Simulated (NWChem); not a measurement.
System: NMP (C$_{5}$H$_{9}$NO); SMILES CN1CCCC1=O

```xyz
16

C      1.1558    -1.7796     0.0259
N      0.5351    -0.4805     0.0445
C      1.2810     0.7542    -0.1213
C      0.2386     1.8449     0.2049
C     -1.1019     1.1848    -0.1413
C     -0.8386    -0.3172     0.0131
O     -1.6634    -1.2205     0.0647
H      1.8677    -1.9036     0.8708
H      1.7115    -1.9556    -0.9229
H      0.3473    -2.5315     0.1145
H      1.6746     0.8483    -1.1634
H      2.1587     0.7842     0.5604
H      0.2769     2.0784     1.2883
H      0.4315     2.7853    -0.3460
H     -1.9536     1.4956     0.4927
H     -1.4011     1.3622    -1.1974
```
Atoms are numbered in this order, from 1.

Computed with NWChem. Pople sets run with spherical d functions. All runs use the structure optimised with PBE-D3(BJ)/def2-SVP. No frequency run checked for a minimum. Vzz is the largest principal value of the second derivative of the potential at the nucleus (NWChem prints the opposite sign); η is the asymmetry. Non-relativistic.

```json
[
 {"level": "PBE0/cc-pVTZ", "Vzz N2 (a.u.)": "[?]", "η N2": "0.12", "Vzz O7 (a.u.)": "-1.467", "η O7": "0.11"},
 {"level": "PBE0/def2-TZVP", "Vzz N2 (a.u.)": "-0.926", "η N2": "0.12", "Vzz O7 (a.u.)": "-1.471", "η O7": "0.11"},
 {"level": "CAM-B3LYP/def2-TZVP", "Vzz N2 (a.u.)": "-0.963", "η N2": "0.10", "Vzz O7 (a.u.)": "-1.510", "η O7": "0.08"},
 {"level": "CAM-B3LYP/6-31G*", "Vzz N2 (a.u.)": "-0.953", "η N2": "0.08", "Vzz O7 (a.u.)": "-1.489", "η O7": "0.19"}
]
```

### Question
Complete the blanks.

### Answer

- PBE0/cc-pVTZ, Vzz N2 (a.u.): -0.938
